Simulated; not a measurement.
**ReTeCl2: testing the lowest cell of a search**

Aim: test the lowest cell that a structure search found for ReTeCl2, compute its properties.

Computed with an electronic-structure code (DFT PBE, scalar-relativistic, plane waves, PAW, unless a step names another level, unless a step's input says otherwise).

7 further runs of the same task are left out: 3 that didn't finish, 4 set aside as unsound or not needed.

### 1 The structure to begin with

The structure is tetragonal, space group I4/mmm (No. 139). Conventional cell: a = 3.899 Å, b = 3.899 Å, c = 15.720 Å, α = 90.00°, β = 90.00°, γ = 90.00°. Around Re (site symmetry 4/mmm) lie 2 Cl at 2.32 Å and 4 Te at 2.76 Å. Te (site symmetry 4/mmm) has 4 Re at 2.76 Å as nearest neighbours. Cl (site symmetry 4mm) is surrounded by 1 Re at 2.32 Å.

As a file:

```
CELL_PARAMETERS angstrom
-1.94960 1.94960 7.85980
1.94960 -1.94960 7.85980
1.94960 1.94960 -7.85980
ATOMIC_POSITIONS crystal
Re 0.50000 0.50000 0.00000
Te 0.00000 0.00000 0.00000
Cl 0.64731 0.64731 0.00000
Cl 0.35269 0.35269 0.00000
```

It came out lowest among 19 distinct ends of the trial cells. At a tolerance of 0.05 Å it has space group I4/mmm (No. 139). Site moments: 1.0 -0.1 0.1 0.1 μB.

### 2 A stricter relaxation, on the response runs' mesh and smearing

Input file input.yaml:

```yaml
crystal:
  lattice:
    - [-1.9496035617, 1.9496035617, 7.8597965644]
    - [1.9496035617, -1.9496035617, 7.8597965644]
    - [1.9496035617, 1.9496035617, -7.8597965644]
  atoms:
    - { symbol: Re, position: [0.5, 0.5, 0.0], spin: 1.15 }
    - { symbol: Te, position: [0.0, 0.0, 0.0] }
    - { symbol: Cl, position: [0.6473131657, 0.6473131657, 0.0], spin: 0.14 }
    - { symbol: Cl, position: [0.3526868343, 0.3526868343, 0.0], spin: 0.14 }
basis:
  ecutwfc: 420
kpoints:
  mp_grid: { grid: [12, 12, 12] }
hamiltonian:
  xc: pbe
scf:
  occupations: { method: gaussian, width: 0.1 }
output:
  forces: true
  stress: true
  eigenvalues: true
  populations: true
magnetization:
  spin_polarized: true
relax:
  adjacent_minimum: "off"
  f_tol: 0.001
  max_steps: 60
  cell: { stress_tol: 0.01 }
```

Run with:

```bash
> dft run input.yaml --threads 3 --pin off --max-ram 7680MiB --backend cpu --events-out ev --progress --plain --runs-dir out
```

What it wrote:

```text
Warning: RAYON_NUM_THREADS=4 ignored (pool sized by the plan → 3); use --threads N
basis.fft_grid_basis auto: the FFT boxes are laid along the combinations [[1, 0, 1], [0, 1, 1], [0, 0, 1]] of the cell's own vectors, 3.899, 3.899 and 8.329 Å long. The dense box has 27×27×60 points. Along the cell's own vectors, as sized, it would have 60×60×60, 4.94 times as many. Of the 16 symmetry operations that the crystal satisfies within crystal.symmetry.tolerance (time reversal apart; of a slab, those that keep its plane) the dense box along the cell's own vectors carries 16, and the one as laid loses 12 of those. basis.fft_grid_basis: typed keeps the cell's own vectors: state it where this run's energies or levels are differenced outside the engine with another run's, or held beside a run that keeps those vectors.
Engine: dft, aarch64-unknown-linux-gnu
Pseudopotentials: kind: paw
Pseudopotential: Re, paw, valence charge 15, recommended cutoff 420 eV (normal), Re.paw
Pseudopotential: Te, paw, valence charge 16, recommended cutoff 420 eV (normal), Te.paw
Pseudopotential: Cl, paw, valence charge 7, recommended cutoff 420 eV (normal), Cl.paw
Functional definition: PBE
  parameter kappa = 0.804
  parameter beta = 0.06672455060314922
  exchange = pbe_x(kappa = kappa, mu = beta*pi^2/3)
  correlation = pbe_c(beta = beta)
Crystal: 4 atoms, lattice volume = 119.499 Å³
Basis set: ecut = 420 eV, 2335 PW (Γ), FFT grids on a1+a3, a2+a3, a3, exchange–correlation on 54×54×120 points (8 copies of the dense FFT grid, shifted against one another)
Bands: 28, of which v1, the nominal top of the filled ones, is band 23 counted from 1 (22 counted from 0)
Symmetry: 16 space group operations
Space group: I4/mmm (ITA 139), of the structure as read, at distance tolerance 4.9e-5 Å
Magnetic group: BNS 139.531 (UNI 1191), of the structure as read, at distance tolerance 4.9e-5 Å
k-points: 163 of 1728
Non-local potential: Re, projectors of the file, l = 0: 3, l = 1: 2, l = 2: 2, l = 3: 1
Non-local potential: Te, projectors of the file, l = 0: 2, l = 1: 2, l = 2: 2, l = 3: 2
Non-local potential: Cl, projectors of the file, l = 0: 2, l = 1: 2, l = 2: 2
PAW form: soft (Blöchl's): semilocal exchange-correlation on the pseudo side does not see the compensation charge
PAW one-centre angular grid: Re, 590 points (default); XC on 64 Gauss nodes
PAW one-centre angular grid: Te, 590 points (default); XC on 64 Gauss nodes
PAW one-centre angular grid: Cl, 110 points (default); XC on 64 Gauss nodes
Initial density: superposition of atomic densities (chi_scale 0.1, normalization cell, long waves kept (reshape's long-wave potential 0.93 eV rms))
Starting moments: Σ|m| = 1.43 μB on 3 of 4 sites
Initial wavefunctions: pseudopotential atomic-orbital guess
Functional: x = pbe(κ = 0.804, μ = 0.2195149727645171), c = pbe(β = 0.06672455060314922)
SCF iter   1: F=—  HF=-20011.150138 eV  |F-HF|=—  |Δ(HF+E_count)|=         —  Δρ=4.02e-2 (↑3.91e-2 ↓4.02e-2)  dr2=3.38e1  dr2_m=7.10e-2  M=0.466 μB ∫|m|=0.746 μB  β_m=0.30  ethr=3.10e-3  ⟨swp⟩=7.6  Hψ=44400  notcnv=0
Mixer restart at iter 1: flushing history
preconditioner: auto → none  [metal: Δε(μ)=0.001 eV  Ē_g=8.219 eV  σ=0.100 eV  W_gap=0.01  n_scr=24 (ndim 8)  ℏωp=17.7 eV  f_vac=0.183  D(μ)=3.35/eV (n_scr^D=20)  sad-step TF]
SCF iter   2: F=—  HF=-20010.020965 eV  |F-HF|=—  |Δ(HF+E_count)|=    1.13e0  Δρ=2.97e-2 (↑2.71e-2 ↓2.97e-2)  dr2=2.19e1  dr2_m=3.78e-2  M=0.488 μB ∫|m|=0.676 μB  β_m=0.53  ethr=3.10e-3  ⟨swp⟩=3.0  Hψ=16842  notcnv=0  defer=217
SCF iter   3: F=—  HF=-20005.127997 eV  |F-HF|=—  |Δ(HF+E_count)|=    4.89e0  Δρ=1.81e-2 (↑1.81e-2 ↓1.54e-2)  dr2=4.41e0  dr2_m=1.30e-2  M=0.845 μB ∫|m|=0.928 μB  β_m=0.51  ethr=3.10e-3  ⟨swp⟩=4.9  Hψ=25471  notcnv=0  defer=206
SCF iter   4: F=—  HF=-20006.166725 eV  |F-HF|=—  |Δ(HF+E_count)|=    1.04e0  Δρ=9.25e-3 (↑9.25e-3 ↓7.01e-3)  dr2=9.71e-1  dr2_m=9.39e-3  M=0.920 μB ∫|m|=1.009 μB  β_m=0.55  ethr=3.10e-3  ⟨swp⟩=3.7  Hψ=16958  notcnv=0  defer=118
SCF iter   5: F=—  HF=-20006.621655 eV  |F-HF|=—  |Δ(HF+E_count)|=   4.55e-1  Δρ=3.77e-3 (↑3.70e-3 ↓3.77e-3)  dr2=1.20e-1  dr2_m=6.54e-3  M=0.990 μB ∫|m|=1.110 μB  β_m=0.77  ethr=2.16e-3  ⟨swp⟩=3.0  Hψ=14944  notcnv=0  defer=123
SCF iter   6: F=—  HF=-20006.796912 eV  |F-HF|=—  |Δ(HF+E_count)|=         —  Δρ=9.97e-3 (↑9.97e-3 ↓7.13e-3)  dr2=8.71e-2  dr2_m=7.16e-2  M=1.557 μB ∫|m|=1.789 μB  β_m=0.77  ethr=2.67e-4  ⟨swp⟩=3.0  Hψ=16918  notcnv=0  defer=123
Mixer restart at iter 6: flushing history
SCF iter   7: F=—  HF=-20006.786094 eV  |F-HF|=—  |Δ(HF+E_count)|=         —  Δρ=3.59e-3 (↑3.59e-3 ↓3.31e-3)  dr2=1.60e-1  dr2_m=1.01e-3  M=1.334 μB ∫|m|=1.642 μB  β_m=0.77  ethr=1.93e-4  ⟨swp⟩=3.2  Hψ=20128  notcnv=0  defer=182
Mixer restart at iter 7: flushing history
SCF iter   8: F=—  HF=-20006.857186 eV  |F-HF|=—  |Δ(HF+E_count)|=   7.11e-2  Δρ=1.03e-2 (↑1.03e-2 ↓1.01e-2)  dr2=5.32e-1  dr2_m=7.61e-2  M=1.930 μB ∫|m|=2.265 μB  β_m=0.46  ethr=1.93e-4  ⟨swp⟩=3.5  Hψ=21591  notcnv=0  defer=254  recentre
SCF iter   9: F=—  HF=-20006.784992 eV  |F-HF|=—  |Δ(HF+E_count)|=   7.22e-2  Δρ=1.98e-3 (↑1.98e-3 ↓1.75e-3)  dr2=8.26e-3  dr2_m=3.25e-3  M=1.557 μB ∫|m|=1.897 μB  β_m=0.52  ethr=1.93e-4  ⟨swp⟩=3.2  Hψ=18732  notcnv=0  defer=285
SCF iter  10: F=—  HF=-20006.787771 eV  |F-HF|=—  |Δ(HF+E_count)|=   2.78e-3  Δρ=2.80e-3 (↑2.16e-3 ↓2.80e-3)  dr2=7.05e-3  dr2_m=5.99e-3  M=1.679 μB ∫|m|=2.034 μB  β_m=0.21  ethr=1.83e-5  ⟨swp⟩=2.1  Hψ=13298  notcnv=0  defer=285
SCF iter  11: F=—  HF=-20006.787768 eV  |F-HF|=—  |Δ(HF+E_count)|=   3.45e-6  Δρ=4.66e-4 (↑3.50e-4 ↓4.66e-4)  dr2=1.75e-3  dr2_m=7.90e-5  M=1.664 μB ∫|m|=2.058 μB  β_m=0.35  ethr=1.57e-5  ⟨swp⟩=2.3  Hψ=14577  notcnv=0  defer=286
SCF iter  12: F=—  HF=-20006.788154 eV  |F-HF|=—  |Δ(HF+E_count)|=   3.86e-4  Δρ=2.55e-4 (↑1.87e-4 ↓2.55e-4)  dr2=2.39e-4  dr2_m=3.36e-5  M=1.708 μB ∫|m|=2.122 μB  β_m=0.67  ethr=3.89e-6  ⟨swp⟩=2.3  Hψ=14653  notcnv=0  defer=287
SCF iter  13: F=—  HF=-20006.788188 eV  |F-HF|=—  |Δ(HF+E_count)|=   3.47e-5  Δρ=1.06e-4 (↑8.13e-5 ↓1.06e-4)  dr2=6.06e-6  dr2_m=7.20e-6  M=1.723 μB ∫|m|=2.141 μB  β_m=0.71  ethr=5.31e-7  ⟨swp⟩=2.0  Hψ=11678  notcnv=0  defer=287
SCF iter  14: F=—  HF=-20006.788138 eV  |F-HF|=—  |Δ(HF+E_count)|=   5.01e-5  Δρ=4.45e-5 (↑3.62e-5 ↓4.45e-5)  dr2=2.26e-6  dr2_m=1.39e-6  M=1.727 μB ∫|m|=2.147 μB  β_m=0.75  ethr=1.35e-8  ⟨swp⟩=2.2  Hψ=16771  notcnv=0  defer=287
SCF iter  15: F=—  HF=-20006.788139 eV  |F-HF|=—  |Δ(HF+E_count)|=   6.81e-7  Δρ=1.96e-5 (↑1.71e-5 ↓1.96e-5)  dr2=5.30e-7  dr2_m=2.89e-7  M=1.728 μB ∫|m|=2.148 μB  β_m=0.82  ethr=5.01e-9  ⟨swp⟩=2.0  Hψ=15853  notcnv=0  defer=287
SCF iter  16: F=—  HF=-20006.788139 eV  |F-HF|=—  |Δ(HF+E_count)|=   2.95e-8  Δρ=1.07e-6 (↑9.15e-7 ↓1.07e-6)  dr2=9.78e-10  dr2_m=7.31e-10  M=1.728 μB ∫|m|=2.149 μB  β_m=0.91  ethr=1.18e-9  ⟨swp⟩=2.0  Hψ=14562  notcnv=0  defer=287
iter 17 did not close the SCF: its close was put off until two iterations running show no level that it waits for move by more than its bar (scf_convergence_deferred on its scf_iter line)
SCF iter  17: F=-20006.788139 eV  HF=-20006.788139 eV  |F-HF|=4.04e-10  |Δ(HF+E_count)|=  9.28e-10  Δρ=5.41e-7 (↑2.72e-7 ↓5.41e-7)  dr2=5.79e-10  dr2_m=1.12e-10  M=1.728 μB ∫|m|=2.149 μB  β_m=0.84  ethr=2.17e-12  ⟨swp⟩=5.4  Hψ=37137  notcnv=0
iter 18 did not close the SCF: its close was put off until two iterations running show no level that it waits for move by more than its bar (scf_convergence_deferred on its scf_iter line)
SCF iter  18: F=-20006.788139 eV  HF=-20006.788139 eV  |F-HF|=4.73e-11  |Δ(HF+E_count)|=  3.27e-11  Δρ=1.17e-7 (↑8.65e-8 ↓1.17e-7)  dr2=4.85e-11  dr2_m=6.26e-12  M=1.728 μB ∫|m|=2.149 μB  β_m=0.83  ethr=1.29e-12  ⟨swp⟩=1.0  Hψ=25679  notcnv=0
SCF iter  19: F=-20006.788139 eV  HF=-20006.788139 eV  |F-HF|=3.27e-11  |Δ(HF+E_count)|=  1.82e-11  Δρ=7.45e-8 (↑4.21e-8 ↓7.45e-8)  dr2=3.11e-11  dr2_m=1.47e-12  M=1.728 μB ∫|m|=2.149 μB  ethr=1.00e-12  ⟨swp⟩=1.0  Hψ=19562  notcnv=0
SCF 1 converged in 19 iterations: F = -20006.788139 eV  dr2 = 3.11e-11
relax step   1: F+E_penalty+E_count = -20006.78813908 eV  Δ(F+E_penalty+E_count) = +0.000e0 eV  max|allowed force component| = 1.671e-3 eV/Å  Δτ_max = 0.0000 Å  P = +0.010 GPa  Ω = 119.499 Å³  (19 SCF iters, dr2 threshold 1.00e-7 eV, accepted)
[... 15 lines left out ...]
relax step   2: F+E_penalty+E_count = -20006.78814470 eV  Δ(F+E_penalty+E_count) = -5.623e-6 eV  max|allowed force component| = 1.221e-4 eV/Å  Δτ_max = 0.0026 Å  P = +0.010 GPa  Ω = 119.635 Å³  energy of the carried Pulay correction = -2.300e-5 eV  (8 SCF iters, dr2 threshold 1.77e-9 eV, accepted)
[... 15 lines left out ...]
relax step   3: F+E_penalty+E_count = -20006.78808464 eV  Δ(F+E_penalty+E_count) = +6.006e-5 eV  max|allowed force component| = 7.090e-3 eV/Å  Δτ_max = 0.0223 Å  P = +0.023 GPa  Ω = 120.756 Å³  energy of the carried Pulay correction = -2.110e-4 eV  (10 SCF iters, dr2 threshold 2.88e-9 eV, accepted)
[... 12 lines left out ...]
relax step   4: F+E_penalty+E_count = -20006.78805240 eV  Δ(F+E_penalty+E_count) = +3.223e-5 eV  max|allowed force component| = 1.227e-3 eV/Å  Δτ_max = 0.0029 Å  P = -0.014 GPa  Ω = 120.979 Å³  energy of the carried Pulay correction = -2.482e-4 eV  (8 SCF iters, dr2 threshold 5.71e-9 eV, accepted)
[... 12 lines left out ...]
relax step   5: F+E_penalty+E_count = -20006.78805428 eV  Δ(F+E_penalty+E_count) = -1.877e-6 eV  max|allowed force component| = 1.653e-4 eV/Å  Δτ_max = 0.0006 Å  P = +0.000 GPa  Ω = 120.978 Å³  energy of the carried Pulay correction = -2.481e-4 eV  (8 SCF iters, dr2 threshold 7.36e-10 eV, accepted)
[... 15 lines left out ...]
relax step   6: F+E_penalty+E_count = -20006.78832291 eV  Δ(F+E_penalty+E_count) = -2.686e-4 eV  max|allowed force component| = 9.203e-5 eV/Å  Δτ_max = 0.0000 Å  P = -0.000 GPa  Ω = 120.978 Å³  stress off target by 2.49e-3 GPa  SCF on the basis re-selected at this cell (its energy is not comparable with the rows above)  (11 SCF iters)
basis re-selected at this cell: Δ(F+E_penalty+E_count) = -2.686e-4 eV, ΔP = -0.000 GPa vs the last step (what re-selecting the basis moved, of the pressure what is left beyond the Pulay correction that the steps carried, after the strain that the cell walked since its last selection, with what the two solves' SCF thresholds leave and, on support functions, any second-order correction that the steps lacked; it is no measure of the basis error at this ecutwfc). This SCF's stress stands 2.49e-3 GPa from its target on what of the cell is left free (relax.cell.stress_tol is 1.00e-2 GPa) and its largest allowed force component is 9.20e-5 eV/Å (relax.f_tol is 1.00e-3 eV/Å): within both
SCF converged after 11 iterations
Magnetization: 1.7292 μB (23.3646 up, 21.6354 down)
Absolute magnetization: 2.1526 μB (∫|ρ↑−ρ↓|, with the PAW one-centre terms)
Spin contamination: 0.0813 ħ² per cell (⟨S²⟩ above its minimum at these occupations)
Per-site moments (μB) at R_I (Å): [(1.0467703671010857, 0.9552969418602277), (-0.09862165995125634, 1.1372574155123252), (0.12683413117839612, 0.9552969418602277), (0.12683413117839645, 0.9552969418602281)]
Free energy (F): -20006.788323 eV
Harris-Foulkes:  -20006.788323 eV  (|F-HF|=3.64e-12)
Internal energy: -20006.767438 eV  (E = F + TS)
E sigma→0 (E₀):  -20006.777880 eV
Entropy (-TS):   -0.020885 eV (-5.221 meV/atom)
Fermi energy:    5.236599 eV
--- Per-component energies (eV) ---
  E_band       = -693.969039
  E_kinetic    = 1038.426937
  E_local      = -5768.066766  (includes V_loc(G=0)·N_el)
  E_nonlocal   = -200.816779
  E_hartree    = 2700.769137
  E_xc         = -738.129143
  E_vxc        = -646.598246  (∫ρ·V_xc dr)
  E_paw        = -14641.140867  (= ΣΔE_a)
  E_vpaw       = -518.452451  (= ΣTr[D̂ρ^β])
  E_aug_tail   = -0.000083  (compensation charges beyond the density's cutoff)
  E_ewald      = -2397.809875
  E_smearing   = -0.020885  (= −TS)
  E_closure    = 0.000000  (closes the sum)
  Σ components = -20006.788323   (vs F -20006.788323, Δ=0.00e0)
--- Forces (eV/Å), atoms counted from 1 ---
  atom   1  Re     0.00000000    -0.00000000    -0.00000000
  atom   2  Te     0.00000000     0.00000000    -0.00000000
  atom   3  Cl     0.00000000     0.00000000     0.00009203
  atom   4  Cl    -0.00000000     0.00000000    -0.00009203
  max |Σ_I F_I| component: 4.34e-19 eV/Å
--- Stress (GPa, compression-positive) ---
       -0.001397      -0.000000       0.000000
       -0.000000      -0.001397      -0.000000
        0.000000      -0.000000       0.002493
  P = ⅓ Tr σ = -0.0001 GPa (-0.001 kbar)
--- Band table (eV; the first three rows and the last of 326) ---
  k-point 0 ↑: bands = ["-75.4583", "-37.6351", "-37.3572", "-37.3572", "-31.8731", "-31.8457", "-31.7876", "-31.7876", "-31.7856", "-10.0034", "-9.5116", "-6.9522", "-0.1025", "1.5950", "1.8185", "1.8185", "2.2510", "2.6086", "2.6086", "3.4323", "4.1772", "4.4443", "4.4443", "5.1413", "5.1413", "6.2843", "9.7511", "11.0778"]
[... 3 lines left out ...]
--- Relaxed structure (5 steps of the walk, 5 accepted, 1 SCFs on fresh bases) ---
  F+E_penalty+E_count = -20006.78832291 eV   max|allowed force component| = 9.203e-5 eV/Å   (the final SCF, on the basis selected at the relaxed cell)
  cell:  # Å, volume = 120.9782 Å³
    - [-1.9494846799113992, 1.9494846799113992, 7.958065655796276]
    - [1.9494846799113992, -1.9494846799113992, 7.958065655796276]
    - [1.9494846799113992, 1.9494846799113992, -7.958065655796276]
  atoms:
    - { symbol: Re, position: [0.5, 0.5, 2.9587747619635306e-34] }
    - { symbol: Te, position: [-1.8967131972853886e-20, -1.896713197285369e-20, -1.891302802321584e-34] }
    - { symbol: Cl, position: [0.6455046662325438, 0.6455046662325438, 8.714987944742095e-34] }
    - { symbol: Cl, position: [0.35449533376745623, 0.35449533376745623, 6.197464577831459e-34] }
--- Löwdin populations: 4 sites ---
  site symbol       q [e]    m [muB]
     0     Re     14.5263     1.5659
     1     Te     15.7351    -0.2087
     2     Cl      7.2601     0.1793
     3     Cl      7.2601     0.1793
  spilling = 0.004857 (of n_electrons = 45.000000)
```

Wall time 3.4 min (3 threads of Arm Neoverse V2, shared host); peak memory 0.98 GiB.

The steps of the relaxation:

| step | energy from step 1 (eV/cell) | largest force component (eV/Å) | pressure (GPa) | volume (Å³) |
| --- | --- | --- | --- | --- |
| 1 | 0.0000 | 0.0017 | 0.01 | 119.50 |
| 2 | 0.0000 | 0.0001 | 0.01 | 119.64 |
| 3 | 0.0001 | 0.0071 | 0.02 | 120.76 |
| 4 | 0.0001 | 0.0012 | -0.01 | 120.98 |
| 5 | 0.0001 | 0.0002 | 0.00 | 120.98 |
| 6 | -0.0002 | 0.0001 | 0.00 | 120.98 |

Step 1 is the start. Step 6 repeats the geometry before it on a plane-wave basis chosen anew for that cell, so its energy need not be comparable with the rows above.

Lengths and angles in the start's conventional setting:

|  | before | after | change |
| --- | --- | --- | --- |
| a (Å) | 3.899 | 3.899 | 0.0 % |
| b (Å) | 3.899 | 3.899 | 0.0 % |
| c (Å) | 15.720 | 15.916 | +1.3 % |
| volume (Å³/atom) | 29.87 | 30.24 | +1.2 % |
| shortest distance (Å) | 2.316 | 2.316 | 0.0 % |
| space group (0.01 Å) | I4/mmm | I4/mmm | same |

The run keeps the 16 symmetry operations of the start, so it could not have lowered the symmetry.

By site:

```tsv
atom	moment in the atom's sphere (μB)	Löwdin electrons
Re1	1.05	14.53
Te2	-0.10	15.73
Cl3	0.13	7.26
Cl4	0.13	7.26
```

The Löwdin counts miss 0.22 of the 45 electrons, which the atomic orbitals do not span, so they are no charges.

(Part 1 of 4 ends here.)
